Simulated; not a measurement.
# CuI: the band gap up the ladder of functionals

One table from this session's results is given with a row withheld; the runs are named, their logs left out.

The runs shown are made with an electronic-structure code. PAW datasets, plane waves. Computed at 0 K without zero-point motion; spin polarisation is off.

### The structure to begin with

The cell was relaxed beforehand with r2SCAN.

It is hexagonal, P6_3mc (No. 186); a = 4.247 Å, c = 7.000 Å in the conventional setting, 27.33 Å³ an atom. Near Cu stand 4 I at 2.61 Å; near I stand 4 Cu at 2.61 Å.

The structure in full:

```cif
data_structure
_symmetry_space_group_name_H-M 'P6_3mc'
_symmetry_Int_Tables_number 186
_cell_length_a 4.2470
_cell_length_b 4.2470
_cell_length_c 6.9996
_cell_angle_alpha 90.000
_cell_angle_beta 90.000
_cell_angle_gamma 120.000
_cell_volume 109.34
loop_
_atom_site_label
_atom_site_type_symbol
_atom_site_symmetry_multiplicity
_atom_site_Wyckoff_symbol
_atom_site_fract_x
_atom_site_fract_y
_atom_site_fract_z
_atom_site_occupancy
Cu1 Cu 2 b 0.66667 0.33333 0.87360 1
I1 I 2 b 0.66667 0.33333 0.50140 1
```

The first run:

input.yaml reads:

```yaml
crystal:
  lattice:
    - [4.2469781134, 0.0, 0.0]
    - [-2.1234890567, 3.6779909355, 0.0]
    - [0.0, 0.0, 6.999603708]
  atoms:
    - { symbol: Cu, position: [0.6666666667, 0.3333333333, 0.8736002904] }
    - { symbol: Cu, position: [0.3333333333, 0.6666666667, 0.3736002904] }
    - { symbol: I, position: [0.6666666667, 0.3333333333, 0.5013997096] }
    - { symbol: I, position: [0.3333333333, 0.6666666667, 0.0013997096] }
kpoints:
  mp_grid: { grid: [12, 12, 4] }
  band_path:
    path:
      - [[0.0, 0.0, 0.0], [0.5, -2.488079977733e-17, -1.381434203775e-36], [0.3333333333333, 0.3333333333333, -9.20956135857e-37], [0.0, 0.0, 0.0], [0.0, 0.0, 0.5], [0.5, -2.488079977733e-17, 0.5], [0.3333333333333, 0.3333333333333, 0.5], [0.0, 0.0, 0.5]]
      - [[0.5, -2.488079977733e-17, 0.5], [0.5, -2.488079977733e-17, -1.381434203775e-36]]
      - [[0.3333333333333, 0.3333333333333, 0.5], [0.3333333333333, 0.3333333333333, -9.20956135857e-37]]
    npoints: 10
hamiltonian:
  xc: pbe
scf:
  occupations: { method: fermi_dirac, width: 0.02 }
  n_extra_bands: 5
output:
  forces: true
  stress: true
  eigenvalues: true
```

Run with:

```sh
dft run input.yaml --threads 2 --pin off --max-ram 20275MiB --backend cpu --events-out ev --progress --plain --runs-dir out
```

Steps of the session up to this table: PBE bands along the symmetry lines; r2SCAN at the same geometry; Single point with HSE06; Single point with PBE+SOC; PBE0 at the same geometry; Single point with LDA; DDH-PBE0; HSE06+SOC; Hartree-Fock; Single point with LC-ωPBE.

One table of the session follows, with a row left open; its other results are not shown here.

```
       level  gap (eV)
         PBE      1.21
      r2SCAN      1.71
       HSE06      2.71
     PBE+SOC         ?
        PBE0      3.37
         LDA      1.03
    DDH-PBE0      2.58
   HSE06+SOC      2.48
Hartree-Fock      9.92
     LC-ωPBE      7.38
```

Q: Estimate the row for PBE+SOC from the others.

The run gave: gap (eV): 1.05. In the column «gap (eV)» it lies between LDA (1.03) and PBE (1.21).

Meshes: PBE 12×12×4, r2SCAN 12×12×4, HSE06 6×6×4, PBE+SOC 12×12×4, PBE0 6×6×4, LDA 12×12×4, DDH-PBE0 6×6×4, HSE06+SOC 6×6×2, Hartree-Fock 6×6×4, LC-ωPBE 6×6×4.

In words: The gap runs from 1.03 eV (LDA) to 9.92 eV (Hartree-Fock). PBE reaches 45 % of the HSE06 value, and r2SCAN 63 %. PBE0 lies 0.66 eV above HSE06, which differs from it by screening the long-range exchange.

To keep in mind: Warnings in the runs' records: stress scf threshold loose, stress exchange threshold loose.

Run times: 10 timed runs behind this (inputs of 4 atoms) took 11 s to 2.6 min of wall time each (median 52 s), on 2 threads of AMD EPYC 7R13 (Zen 3), plus one NVIDIA H100 GPU for 7 of the runs. For example: LDA single point, 11 s on 2 threads; PBE band structure, 15 s on 2 threads; r2SCAN single point, 22 s on 2 threads; LC-wPBE single point, 52 s on one NVIDIA H100 GPU, with 2 threads; HSE06 single point, 53 s on one NVIDIA H100 GPU, with 2 threads; PBE0 single point, 59 s on one NVIDIA H100 GPU, with 2 threads. Each time covers all that its run computed. The hosts were shared with other jobs. The program was a development build.
